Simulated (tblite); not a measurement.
**C4H8O2 (methyl propionate): GFN1-xTB**

Aim: the electronic atomisation energy of C4H8O2 (methyl propionate) at GFN1-xTB, from 4 runs. 

The results are computed with tblite 0.8.0.

17 further runs of the same task are left out: 17 set aside as unsound or not needed.

## (1) The structure to begin with

C4H8O2 has 14 atoms, charge 0, and is taken as a singlet. As SMILES, `CCC(=O)OC`. The shape is that of a GFN2-xTB optimisation. This is one conformer, not always the lowest.

Bond lengths: C1–C2 1.530 Å, C2–C3 1.511 Å, C3–O4 1.202 Å, C3–O5 1.340 Å, O5–C6 1.420 Å, C1–H7 1.088 Å, C1–H8 1.087 Å, C1–H9 1.088 Å, C2–H10 1.090 Å, C2–H11 1.090 Å, C6–H12 1.092 Å, C6–H13 1.092 Å, C6–H14 1.087 Å. Some angles: C1–C2–C3 109.6°, C2–C3–O4 125.5°, C2–C3–O5 111.1°, O4–C3–O5 123.4°, C3–O5–C6 116.2°, C1–C2–H10 109.8°, C1–C2–H11 110.1°, C3–C2–H10 109.0°, C3–C2–H11 108.4°, C2–C1–H7 110.3°.

## (2) Energy and gradient at GFN1-xTB

Contents of molecule.xyz:

```xyz
14

C     -1.209500    -1.626980    -0.060180
C     -0.277820    -0.969220     0.959210
C      0.011040     0.451970     0.536690
O     -0.546610     1.431670     0.954450
O      0.969060     0.491050    -0.398780
C      1.299890     1.775870    -0.905750
H     -2.140600    -1.069880    -0.135630
H     -1.437370    -2.645240     0.245430
H     -0.738340    -1.653770    -1.040000
H      0.660410    -1.521090     1.013040
H     -0.751830    -0.947130     1.940020
H      1.660830     2.419340    -0.100770
H      0.423080     2.243450    -1.359140
H      2.077750     1.619960    -1.648580
```

Contents of xtb_job.py:

```python
import json
import numpy as np
from ase.io import read
from tblite.ase import TBLite
from ase.units import Debye

molecule = read("molecule.xyz")
start = molecule.get_positions()

molecule.calc = TBLite(method="GFN1-xTB", accuracy=0.1, spin_polarization=1.0)
print(f"Energy: {molecule.get_potential_energy():.6f} eV")
print(f"Dipole: {np.linalg.norm(molecule.get_dipole_moment()) / Debye:.4f} D")
print("Charges:", np.round(molecule.get_charges(), 4))
print("Forces (eV/angstrom):")
for a, F in zip(molecule, molecule.get_forces()):
    print(f"{a.symbol:<2} {F[0]:11.6f} {F[1]:11.6f} {F[2]:11.6f}")
json.dump(dict(energy=molecule.get_potential_energy(), forces=molecule.get_forces().tolist(), dipole=molecule.get_dipole_moment().tolist(), charges=molecule.get_charges().tolist(),
               symbols=molecule.get_chemical_symbols(), start=start.tolist(), final=molecule.positions.tolist()), open("results.json", "w"))
```

Run with:

```
$ python xtb_job.py
```

Standard output:

```text
------------------------------------------------------------
  cycle        total energy    energy error   density error
------------------------------------------------------------
      1     -21.85569370681  -2.2074909E+01   4.3824459E-01
      2     -22.18714442581  -3.3145072E-01   2.3291601E-01
      3     -22.19186853425  -4.7241084E-03   1.0443092E-01
      4     -22.19200666148  -1.3812723E-04   1.1920037E-02
      5     -22.19269057506  -6.8391358E-04   3.0060019E-03
      6     -22.19274863393  -5.8058878E-05   1.3383850E-03
      7     -22.19275836161  -9.7276772E-06   1.7795277E-04
      8     -22.19275851950  -1.5788687E-07   8.2760910E-05
      9     -22.19275855337  -3.3869899E-08   3.0084786E-05
     10     -22.19275855914  -5.7703744E-09   7.1832720E-06
     11     -22.19275855941  -2.7487701E-10   1.5670323E-06
------------------------------------------------------------

 total:                                   0.034 sec
Energy: -603.895720 eV
Dipole: 2.4839 D
Charges: [-0.0748 -0.0754  0.5799 -0.531  -0.4158  0.1755  0.0415  0.0362  0.0388
  0.0491  0.0513  0.0441  0.0434  0.0371]
Forces (eV/angstrom):
C    -0.005966    0.006369   -0.009773
C    -0.045254    0.033588    0.026038
C     0.055867    0.106337   -0.074917
O     0.022243   -0.075414   -0.017611
O    -0.120058   -0.210394    0.107205
C    -0.000479    0.120299   -0.010540
H    -0.070875    0.051480   -0.003050
H    -0.004408   -0.074893    0.035223
H     0.050142    0.012922   -0.078905
H     0.051653   -0.044530    0.034885
H    -0.013783   -0.020691    0.075394
H     0.055873    0.027128    0.052400
H    -0.047758    0.001180   -0.054322
H     0.072804    0.066618   -0.082027
```

Run time: 1.8 s. Hardware: 1 thread of Intel Xeon at 2.50GHz (Skylake/Cascade Lake), shared host; peak memory 0.09 GiB.

## (3) The C atom: the energy at GFN1-xTB

Contents of molecule.xyz:

```xyz
1

C      0.000000     0.000000     0.000000
```

Contents of xtb_job.py:

```python
import json
import numpy as np
from ase.io import read
from tblite.ase import TBLite
from ase.units import Hartree
from ase.units import Debye

system = read("molecule.xyz")
start = system.get_positions()

system.calc = TBLite(
    method="GFN1-xTB",
    multiplicity=3,
    accuracy=0.1,
    spin_polarization=1.0,
)
print(f"E: {system.get_potential_energy() / Hartree:.6f} Eh")
print(f"Dipole: {np.linalg.norm(system.get_dipole_moment()) / Debye:.4f} D")
print("Charges:", np.round(system.get_charges(), 4))
json.dump(dict(energy=system.get_potential_energy(), forces=system.get_forces().tolist(), dipole=system.get_dipole_moment().tolist(), charges=system.get_charges().tolist(),
               symbols=system.get_chemical_symbols(), start=start.tolist(), final=system.positions.tolist()), open("results.json", "w"))
```

Run the same way, it converges to -1.78467 Eh (log not shown).

## (4) The H atom: the energy at GFN1-xTB

Contents of geom.xyz:

```xyz
1

H      0.000000     0.000000     0.000000
```

Contents of run.py:

```python
"""GFN1-xTB single point with ASE"""
import json
import numpy as np
from ase.io import read
from tblite.ase import TBLite
from ase.units import Debye

molecule = read("geom.xyz")
start = molecule.get_positions()

molecule.calc = TBLite(
    method="GFN1-xTB",
    multiplicity=2,
    accuracy=0.1,
    spin_polarization=1.0,
)
print(f"E: {molecule.get_potential_energy():.6f} eV")
print(f"Dipole: {np.linalg.norm(molecule.get_dipole_moment()) / Debye:.4f} D")
print("Charges:", np.round(molecule.get_charges(), 4))
json.dump(dict(energy=molecule.get_potential_energy(), forces=molecule.get_forces().tolist(), dipole=molecule.get_dipole_moment().tolist(), charges=molecule.get_charges().tolist(),
               symbols=molecule.get_chemical_symbols(), start=start.tolist(), final=molecule.positions.tolist()), open("results.json", "w"))
```

Run the same way, it converges to -0.43724 Eh (log not shown).

## (5) The O atom: a single-point energy at GFN1-xTB

Contents of job.py:

```python
import json
import numpy as np
from tblite.interface import Calculator

symbols = ["O"]
numbers = np.array([8])
positions = np.array([  # bohr
    [0.000000, 0.000000, 0.000000],
])

calc = Calculator("GFN1-xTB", numbers, positions, charge=0, uhf=2)
calc.set("accuracy", 0.1)
calc.add("spin-polarization", 1.0)
wfn = calc.singlepoint()

print(f"Total energy: {wfn.get('energy') * 2625.4996:.8f} kJ/mol")
eps = np.atleast_2d(wfn.get("orbital-energies")) * 27.211386
occ = np.atleast_2d(wfn.get("orbital-occupations"))
filled = occ.sum(axis=0) if eps.shape[0] == 1 else occ[0]
homo = np.nonzero(filled > 0.5)[0].max()
print(f"HOMO {eps[0, homo]:.4f} eV")
if homo + 1 < eps.shape[1]:
    print(f"LUMO {eps[0, homo + 1]:.4f} eV, gap {eps[0, homo + 1] - eps[0, homo]:.4f} eV")
mu = wfn.get("dipole") * 2.541746
print(f"|mu|: {np.linalg.norm(mu):.4f} D, components " + " ".join(f"{c:.4f}" for c in mu))
q = wfn.get("charges")
print("Charges:", " ".join(f"{s}{i + 1}={c:+.4f}" for i, (s, c) in enumerate(zip(symbols, q))))
out = {k: np.asarray(wfn.get(k)).tolist() for k in ("energy", "gradient", "charges", "dipole", "orbital-energies", "orbital-occupations")}
out.update(symbols=symbols, positions=(positions * 0.529177210903).tolist())
json.dump(out, open("results.json", "w"))
```

Run the same way, it converges to -4.40654 Eh (log not shown).

## (6) Outcome

Level: GFN1-xTB.

| quantity | value |
| --- | --- |
| molecule: total energy | -22.19276 Eh |
| molecule: dipole moment | 2.48 D |
| molecule: largest force on an atom | 0.265 eV/Å |
| C atom: total energy | -1.78467 Eh |
| C atom: dipole moment | 0.00 D |
| C atom: largest force on an atom | 0.000 eV/Å |
| H atom: total energy | -0.43724 Eh |
| H atom: dipole moment | 0.00 D |
| H atom: largest force on an atom | 0.000 eV/Å |
| O atom: total energy | -4.40654 Eh |
| O atom: dipole moment | 0.00 D |
| O atom: HOMO energy (as the program lists it) | -19.40 eV |
| O atom: largest force on an atom | 0.000 eV/Å |
| electronic atomisation energy | 74.642 eV |

In words: Taking the molecule apart into free atoms costs 74.64 eV (1721 kcal/mol), before zero-point energy and without spin-orbit coupling. The largest force (molecule) is 0.26 eV/Å: the shape isn't a stationary point for this species at this level. Tight-binding and semi-empirical models aren't fitted to free atoms, so this value can be far from the true one.
